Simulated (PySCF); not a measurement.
# C₆H₆MnN₆ (+3): ligand-field states, part 2 of 3

PySCF 2.14.0. Atoms count from 0. Earlier steps stand in the parts before.

### 5 Ligand-field states: state-averaged CASSCF (bond length × 0.98)

Job settings and geometry (Å):

```
{"job": {"kind": "lf", "basis": {"metal": "x2c-TZVPall", "ligand": "x2c-SVPall"}, "nevpt": true, "reuse": true}, "charge": 3, "metal": "Mn", "open_shell": "d4"}
Mn     0.000000     0.000000     0.000000
N      0.000000     0.000000     2.023700
C      0.000000     0.000000     3.173700
H      0.000000     0.000000     4.253700
N      0.000000     0.000000    -2.023700
C      0.000000     0.000000    -3.173700
H      0.000000     0.000000    -4.253700
N      2.023700     0.000000     0.000000
C      3.173700     0.000000     0.000000
H      4.253700     0.000000     0.000000
N     -2.023700     0.000000     0.000000
C     -3.173700     0.000000     0.000000
H     -4.253700     0.000000     0.000000
N      0.000000     2.023700     0.000000
C      0.000000     3.173700     0.000000
H      0.000000     4.253700     0.000000
N     -0.000000    -2.023700     0.000000
C     -0.000000    -3.173700     0.000000
H     -0.000000    -4.253700     0.000000
```

Method: state-averaged CASSCF of the metal d shell, SC-NEVPT2 on the averaged canonical orbitals, state-interaction spin-orbit coupling.

Standard output:

```text
basis functions 246, electrons 106, active (4e, 5o)
start from the orbitals of the previous structure
stage 1: DIIS on the effective Fock matrix, level shift 0.30
cycle   1  E = -1711.3302149010  dE = -1.711e+03  max|g| = 5.880e+00
cycle   2  E = -1713.2783358462  dE = -1.948e+00  max|g| = 5.372e-01
cycle   3  E = -1713.3294820647  dE = -5.115e-02  max|g| = 1.241e-01
cycle   4  E = -1713.2765363932  dE =  5.295e-02  max|g| = 2.194e-01
cycle   5  E = -1713.2605328584  dE =  1.600e-02  max|g| = 2.843e-01
cycle   6  E = -1713.1263254770  dE =  1.342e-01  max|g| = 5.004e-01
cycle   7  E = -1713.1701341303  dE = -4.381e-02  max|g| = 4.657e-01
cycle   8  E = -1713.3037931110  dE = -1.337e-01  max|g| = 2.047e-01
cycle   9  E = -1713.3438458312  dE = -4.005e-02  max|g| = 4.354e-02
cycle  10  E = -1713.3364830783  dE =  7.363e-03  max|g| = 7.713e-02
cycle  11  E = -1713.2380753874  dE =  9.841e-02  max|g| = 2.711e-01
cycle  12  E = -1713.1798772937  dE =  5.820e-02  max|g| = 3.265e-01
cycle  13  E = -1712.6551327367  dE =  5.247e-01  max|g| = 7.999e-01
cycle  14  E = -1711.4254015450  dE =  1.230e+00  max|g| = 1.416e+00
cycle  15  E = -1710.2858761237  dE =  1.140e+00  max|g| = 1.518e+00
stage 2: quasi-Newton rotations from the point of smallest gradient
cycle  17  E = -1713.3456909649  dE = -1.845e-03  max|g| = 3.432e-02
cycle  18  E = -1713.3468901374  dE = -1.199e-03  max|g| = 4.366e-03
cycle  19  E = -1713.3469191829  dE = -2.905e-05  max|g| = 2.784e-03
cycle  20  E = -1713.3469339061  dE = -1.472e-05  max|g| = 4.947e-04
cycle  21  E = -1713.3469344948  dE = -5.887e-07  max|g| = 1.343e-04
cycle  22  E = -1713.3469345323  dE = -3.755e-08  max|g| = 3.460e-05
cycle  23  E = -1713.3469345346  dE = -2.233e-09  max|g| = 4.327e-06
converged average energy = -1713.3469345346

 mult deg   label        CASSCF/cm-1   NEVPT2/cm-1
   5   2   5Eg                 0.0           0.0
   3   3   3T1g             9386.8        4114.4
   1   3   1T2g            20884.6       14811.5
   1   2   1Eg             22280.8       17054.2
   5   3   5T2g            15996.9       19811.4
   3   2   3Eg             21587.3       20635.9
   3   3   3T1g            23119.6       21453.2
   3   3   3T2g            24069.7       22357.2
   1   1   1A1g            29105.8       23329.3
   3   1   3A1g            26481.1       23954.5
   3   1   3A2g            26423.7       24405.0
   3   2   3Eg             30280.0       27223.1
   1   3   1T2g            33009.5       30907.0
   1   1   1A2g            32915.1       31597.3
   1   3   1T1g            35316.8       32993.5
   1   2   1Eg             39226.9       35354.5
   3   3   3T1g            35587.6       35856.3
   3   3   3T2g            37366.2       38417.3
   3   3   3T1g            38081.0       39358.2
   3   3   3T2g            43814.9       40674.7
   3   2   3Eg             44708.2       44312.0
   3   3   3T2g            44797.4       45656.2
   1   1   1A1g            49758.6       48592.4
   1   2   1Eg             49028.2       49187.8
   1   3   1T2g            47325.4       49323.4
   1   3   1T1g            52841.0       49377.6
   1   3   1T2g            53445.3       49917.4
   1   1   1A1g            56649.2       50284.2
   3   3   3T1g            49207.6       51328.9
   1   3   1T2g            60094.3       58372.4
   1   1   1A2g            61606.0       59446.7
   3   3   3T1g            63725.2       59645.2
   1   3   1T1g            60712.9       60886.6
   3   1   3A2g            70128.4       65730.2
   3   3   3T1g            72393.2       68660.1
   1   2   1Eg             75476.1       71178.5
   1   3   1T1g            73524.7       71253.3
   3   3   3T2g            74091.6       72918.6
   1   3   1T2g            85506.5       82617.9
   1   1   1A1g            81489.9       84659.4
   1   3   1T2g            95875.6       87222.0
   1   2   1Eg            100855.2       90982.3
   1   1   1A1g           124355.3      110890.7

spin-orbit levels / cm-1
      0.00  x1  5Eg 0.98
     19.54  x3  5Eg 0.99
     38.61  x2  5Eg 0.99
     53.62  x3  5Eg 1.00
     68.76  x1  5Eg 1.00
   3946.50  x1  3T1g 0.98
   4084.93  x3  3T1g 0.99
   4315.27  x3  3T1g 1.00
   4334.36  x2  3T1g 0.99
  14844.88  x3  1T2g 0.99
  17082.89  x2  1Eg 0.99
  19610.81  x1  5T2g 0.93 3T1g 0.06
  19646.29  x3  5T2g 0.96 3T1g 0.04
  19675.42  x3  5T2g 0.98
  19885.87  x2  5T2g 0.96
  19894.63  x3  5T2g 0.97
  20056.95  x3  5T2g 0.98
  20695.18  x3  3Eg 1.00
  20710.03  x3  3Eg 1.00
  21231.34  x1  3T1g 0.92 5T2g 0.06
  21409.51  x3  3T1g 0.96 5T2g 0.04
  21732.89  x2  3T1g 0.99
  21750.94  x3  3T1g 0.98
  22396.03  x3  3T2g 0.97
  22416.80  x2  3T2g 0.97
  22556.39  x3  3T2g 0.98
```

It took 43 s on 1 thread of Arm Neoverse V1, shared host; peak memory 0.68 GiB.

In short:

```tsv
quantity	value
spin-orbit constant ζ	340 cm⁻¹
```

Powder susceptibility:

```tsv
T (K)	χT (cm³ K/mol)	μ(eff)
2	0.413	1.82
20	2.490	4.46
100	2.925	4.84
300	2.957	4.86
```

### 6 Ligand-field states: state-averaged CASSCF (bond length × 1.02)

Job settings and geometry (Å):

```
{"job": {"kind": "lf", "basis": {"metal": "x2c-TZVPall", "ligand": "x2c-SVPall"}, "nevpt": true, "reuse": true}, "charge": 3, "metal": "Mn", "open_shell": "d4"}
Mn     0.000000     0.000000     0.000000
N      0.000000     0.000000     2.106300
C      0.000000     0.000000     3.256300
H      0.000000     0.000000     4.336300
N      0.000000     0.000000    -2.106300
C      0.000000     0.000000    -3.256300
H      0.000000     0.000000    -4.336300
N      2.106300     0.000000     0.000000
C      3.256300     0.000000     0.000000
H      4.336300     0.000000     0.000000
N     -2.106300     0.000000     0.000000
C     -3.256300     0.000000     0.000000
H     -4.336300     0.000000     0.000000
N      0.000000     2.106300     0.000000
C      0.000000     3.256300     0.000000
H      0.000000     4.336300     0.000000
N     -0.000000    -2.106300     0.000000
C     -0.000000    -3.256300     0.000000
H     -0.000000    -4.336300     0.000000
```

Level: state-averaged CASSCF of the metal d shell, SC-NEVPT2 on the averaged canonical orbitals, state-interaction spin-orbit coupling.

Standard output:

```text
basis functions 246, electrons 106, active (4e, 5o)
start from the orbitals of the previous structure
stage 1: DIIS on the effective Fock matrix, level shift 0.30
cycle   1  E = -1711.2014500623  dE = -1.711e+03  max|g| = 5.719e+00
cycle   2  E = -1713.2840708052  dE = -2.083e+00  max|g| = 5.470e-01
cycle   3  E = -1713.3468411011  dE = -6.277e-02  max|g| = 1.431e-01
cycle   4  E = -1713.1092864286  dE =  2.376e-01  max|g| = 5.419e-01
cycle   5  E = -1712.6219145365  dE =  4.874e-01  max|g| = 1.065e+00
cycle   6  E = -1711.4931411015  dE =  1.129e+00  max|g| = 1.616e+00
cycle   7  E = -1709.4046374316  dE =  2.089e+00  max|g| = 1.846e+00
cycle   8  E = -1708.6310606452  dE =  7.736e-01  max|g| = 1.895e+00
cycle   9  E = -1708.8708210522  dE = -2.398e-01  max|g| = 1.961e+00
cycle  10  E = -1709.5214361500  dE = -6.506e-01  max|g| = 1.818e+00
cycle  11  E = -1710.6347386844  dE = -1.113e+00  max|g| = 1.551e+00
cycle  12  E = -1711.2383931344  dE = -6.037e-01  max|g| = 1.471e+00
cycle  13  E = -1712.0069090578  dE = -7.685e-01  max|g| = 1.250e+00
cycle  14  E = -1712.3185490563  dE = -3.116e-01  max|g| = 1.083e+00
cycle  15  E = -1712.6745399120  dE = -3.560e-01  max|g| = 8.578e-01
stage 2: quasi-Newton rotations from the point of smallest gradient
cycle  17  E = -1713.3603819518  dE = -1.354e-02  max|g| = 8.390e-02
cycle  18  E = -1713.3654609859  dE = -5.079e-03  max|g| = 6.535e-03
cycle  19  E = -1713.3655338463  dE = -7.286e-05  max|g| = 2.260e-03
cycle  20  E = -1713.3655436285  dE = -9.782e-06  max|g| = 1.096e-03
cycle  21  E = -1713.3655472028  dE = -3.574e-06  max|g| = 6.190e-05
cycle  22  E = -1713.3655472164  dE = -1.360e-08  max|g| = 2.005e-05
cycle  23  E = -1713.3655472174  dE = -9.586e-10  max|g| = 3.207e-06
converged average energy = -1713.3655472174

 mult deg   label        CASSCF/cm-1   NEVPT2/cm-1
   5   2   5Eg                 0.0           0.0
   3   3   3T1g            12711.2        8138.5
   5   3   5T2g            12867.3       16164.0
   1   3   1T2g            24180.5       18806.7
   1   2   1Eg             25375.0       21030.9
   3   2   3Eg             21954.4       21089.3
   3   3   3T1g            23540.8       21895.1
   3   3   3T2g            24402.0       22820.0
   3   1   3A1g            26973.1       24496.2
   3   1   3A2g            26543.2       24575.8
   1   1   1A1g            31117.5       26022.4
   3   2   3Eg             30551.5       27786.1
   1   3   1T2g            33527.1       31469.8
   1   1   1A2g            33321.2       32138.2
   1   3   1T1g            35580.6       33421.7
   3   3   3T1g            33840.5       34833.9
   3   3   3T1g            35642.5       35870.2
   1   2   1Eg             39933.6       36122.2
   3   3   3T2g            35095.4       36289.9
   3   3   3T2g            42975.9       39488.5
   3   2   3Eg             42516.0       41340.7
   3   3   3T2g            41727.2       42431.1
   1   2   1Eg             46617.1       46161.0
   1   1   1A1g            47552.9       46260.2
   1   3   1T2g            44725.9       46292.6
   3   3   3T1g            45002.0       47429.6
   1   3   1T2g            52609.6       49775.1
   1   3   1T1g            51879.3       50134.6
   1   1   1A1g            57024.8       51965.3
   1   3   1T2g            58042.0       55547.1
   1   3   1T1g            57280.7       56376.7
   1   1   1A2g            59468.3       56831.6
   3   3   3T1g            62431.9       57060.7
   3   1   3A2g            68395.7       63681.2
   3   3   3T1g            69727.7       65206.7
   1   3   1T1g            71377.2       67207.1
   3   3   3T2g            70229.9       67678.7
   1   2   1Eg             73820.1       69097.5
   1   1   1A1g            74790.4       75700.2
   1   3   1T2g            81884.0       78846.6
   1   3   1T2g            94616.5       84719.7
   1   2   1Eg             99310.2       89253.1
   1   1   1A1g           123054.6      108899.4

spin-orbit levels / cm-1
      0.00  x1  5Eg 1.00
     11.38  x3  5Eg 1.00
     22.62  x2  5Eg 1.00
     32.19  x3  5Eg 1.00
     41.78  x1  5Eg 1.00
   7930.85  x1  3T1g 0.99
   8070.26  x3  3T1g 1.00
   8292.30  x3  3T1g 1.00
   8306.49  x2  3T1g 1.00
  16011.88  x1  5T2g 0.99
  16017.94  x3  5T2g 1.00
  16022.68  x3  5T2g 1.00
  16265.91  x2  5T2g 0.99
  16268.20  x3  5T2g 1.00
  16426.28  x3  5T2g 0.99
  18768.50  x3  1T2g 0.97
  20950.74  x2  1Eg 0.93 3T2g 0.06
  21119.82  x3  3Eg 1.00
  21148.64  x3  3Eg 0.99
  21545.28  x1  3T1g 0.99
  21752.71  x3  3T1g 0.99
  22168.05  x2  3T1g 0.98
  22179.71  x3  3T1g 0.99
  22795.22  x3  3T2g 1.00
  22882.56  x2  3T2g 0.94 1Eg 0.06
  22981.41  x3  3T2g 0.98
```

Wall time 42 s (1 thread of Arm Neoverse V1, shared host); peak memory 0.67 GiB.

From this job:

```tsv
quantity	value
spin-orbit constant ζ	343 cm⁻¹
```

Powder susceptibility:

```tsv
T (K)	χT (cm³ K/mol)	μ(eff)
2	0.706	2.38
20	2.743	4.68
100	2.939	4.85
300	2.960	4.87
```

### 7 Ligand-field states: state-averaged CASSCF (bond length × 1.05)

Job settings and geometry (Å):

```
{"job": {"kind": "lf", "basis": {"metal": "x2c-TZVPall", "ligand": "x2c-SVPall"}, "nevpt": true, "reuse": true}, "charge": 3, "metal": "Mn", "open_shell": "d4"}
Mn     0.000000     0.000000     0.000000
N      0.000000     0.000000     2.168300
C      0.000000     0.000000     3.318300
H      0.000000     0.000000     4.398300
N      0.000000     0.000000    -2.168300
C      0.000000     0.000000    -3.318300
H      0.000000     0.000000    -4.398300
N      2.168300     0.000000     0.000000
C      3.318300     0.000000     0.000000
H      4.398300     0.000000     0.000000
N     -2.168300     0.000000     0.000000
C     -3.318300     0.000000     0.000000
H     -4.398300     0.000000     0.000000
N      0.000000     2.168300     0.000000
C      0.000000     3.318300     0.000000
H      0.000000     4.398300     0.000000
N     -0.000000    -2.168300     0.000000
C     -0.000000    -3.318300     0.000000
H     -0.000000    -4.398300     0.000000
```

With the program's defaults for keys left out, this is: state-averaged CASSCF of the metal d shell, SC-NEVPT2 on the averaged canonical orbitals, state-interaction spin-orbit coupling.

Standard output:

```text
basis functions 246, electrons 106, active (4e, 5o)
start from the orbitals of the previous structure
stage 1: DIIS on the effective Fock matrix, level shift 0.30
cycle   1  E = -1712.5386575854  dE = -1.713e+03  max|g| = 3.329e+00
cycle   2  E = -1713.3354532950  dE = -7.968e-01  max|g| = 3.265e-01
cycle   3  E = -1713.3611254109  dE = -2.567e-02  max|g| = 4.822e-02
cycle   4  E = -1713.3122326005  dE =  4.889e-02  max|g| = 1.628e-01
cycle   5  E = -1713.0766174412  dE =  2.356e-01  max|g| = 5.005e-01
cycle   6  E = -1712.0853845990  dE =  9.912e-01  max|g| = 1.328e+00
cycle   7  E = -1710.4422582881  dE =  1.643e+00  max|g| = 1.757e+00
cycle   8  E = -1708.8740126786  dE =  1.568e+00  max|g| = 1.751e+00
cycle   9  E = -1708.6460138261  dE =  2.280e-01  max|g| = 1.756e+00
cycle  10  E = -1709.6021761540  dE = -9.562e-01  max|g| = 1.480e+00
cycle  11  E = -1709.7714573504  dE = -1.693e-01  max|g| = 1.333e+00
cycle  12  E = -1709.9534824893  dE = -1.820e-01  max|g| = 1.322e+00
cycle  13  E = -1710.1084142089  dE = -1.549e-01  max|g| = 1.363e+00
cycle  14  E = -1710.0693316427  dE =  3.908e-02  max|g| = 1.406e+00
cycle  15  E = -1709.7937202855  dE =  2.756e-01  max|g| = 1.537e+00
stage 2: quasi-Newton rotations from the point of smallest gradient
cycle  17  E = -1713.3659942625  dE = -4.869e-03  max|g| = 7.233e-03
cycle  18  E = -1713.3662128270  dE = -2.186e-04  max|g| = 8.220e-03
cycle  19  E = -1713.3663240845  dE = -1.113e-04  max|g| = 1.354e-03
cycle  20  E = -1713.3663284075  dE = -4.323e-06  max|g| = 3.401e-04
cycle  21  E = -1713.3663286828  dE = -2.753e-07  max|g| = 5.420e-05
cycle  22  E = -1713.3663286927  dE = -9.883e-09  max|g| = 6.265e-05
cycle  23  E = -1713.3663286946  dE = -1.850e-09  max|g| = 6.581e-06
converged average energy = -1713.3663286946

 mult deg   label        CASSCF/cm-1   NEVPT2/cm-1
   5   2   5Eg                 0.0           0.0
   3   3   3T1g            14658.7       10516.6
   5   3   5T2g            10984.7       13964.2
   1   3   1T2g            26099.2       21149.0
   3   2   3Eg             22162.6       21349.6
   3   3   3T1g            23789.6       22146.0
   3   3   3T2g            24568.4       23085.8
   1   2   1Eg             27115.5       23289.4
   3   1   3A2g            26587.8       24635.4
   3   1   3A1g            27267.8       24812.4
   1   1   1A1g            32208.2       27521.8
   3   2   3Eg             30633.1       28082.4
   1   3   1T2g            33822.5       31773.3
   1   1   1A2g            33537.4       32426.7
   1   3   1T1g            35680.6       33617.1
   3   3   3T1g            32536.1       33772.4
   3   3   3T1g            34340.6       34032.0
   3   3   3T2g            33632.3       34686.1
   1   2   1Eg             40273.4       36631.8
   3   3   3T2g            42383.6       38927.1
   3   2   3Eg             41293.1       39592.8
   3   3   3T2g            39832.0       40356.6
   1   2   1Eg             45298.0       44322.6
   1   3   1T2g            43158.9       44459.0
   3   3   3T1g            42221.9       44551.9
   1   1   1A1g            46165.3       44609.5
   1   3   1T2g            51865.5       49402.7
   1   3   1T1g            50526.3       50308.3
   1   1   1A1g            56502.5       53125.7
   1   3   1T1g            55624.6       53225.5
   1   3   1T2g            56908.0       53932.4
   1   1   1A2g            58218.1       55290.4
   3   3   3T1g            61954.7       56071.0
   3   1   3A2g            67378.8       62479.7
   3   3   3T1g            68245.3       63340.0
   3   3   3T2g            68194.3       64854.2
   1   3   1T1g            70528.0       65555.5
   1   2   1Eg             72898.5       67916.9
   1   1   1A1g            71527.5       70207.1
   1   3   1T2g            79686.9       76328.5
   1   3   1T2g            94132.5       83771.9
   1   2   1Eg             98405.1       88239.3
   1   1   1A1g           122465.0      108022.4

spin-orbit levels / cm-1
      0.00  x1  5Eg 1.00
     10.06  x3  5Eg 1.00
     20.01  x2  5Eg 1.00
     28.64  x3  5Eg 1.00
     37.28  x1  5Eg 1.00
  10314.80  x1  3T1g 0.99
  10447.93  x3  3T1g 1.00
  10651.23  x3  3T1g 1.00
  10664.96  x2  3T1g 1.00
  13816.93  x1  5T2g 1.00
  13819.32  x3  5T2g 1.00
  13821.23  x3  5T2g 1.00
  14072.08  x2  5T2g 1.00
  14072.79  x3  5T2g 1.00
  14233.84  x3  5T2g 1.00
  20935.56  x3  1T2g 0.73 3Eg 0.21 3T1g 0.03
  21374.64  x3  3Eg 1.00
  21500.57  x3  3Eg 0.79 1T2g 0.19
  21751.50  x1  3T1g 0.99
  21975.47  x3  3T1g 0.99
  22366.43  x2  3T1g 0.89 1Eg 0.06 3T2g 0.05
  22477.72  x3  3T1g 0.95 1T2g 0.04
  22761.31  x2  3T2g 0.62 1Eg 0.27 3T1g 0.10
  23051.95  x3  3T2g 1.00
  23258.49  x3  3T2g 0.96
```

Wall time 43 s (1 thread of Arm Neoverse V1, shared host); peak memory 0.67 GiB.

From this job:

```tsv
quantity	value
spin-orbit constant ζ	345 cm⁻¹
```

Powder susceptibility:

```tsv
T (K)	χT (cm³ K/mol)	μ(eff)
2	0.793	2.52
20	2.768	4.70
100	2.932	4.84
300	2.954	4.86
```

(Continued in part 3 of 3.)
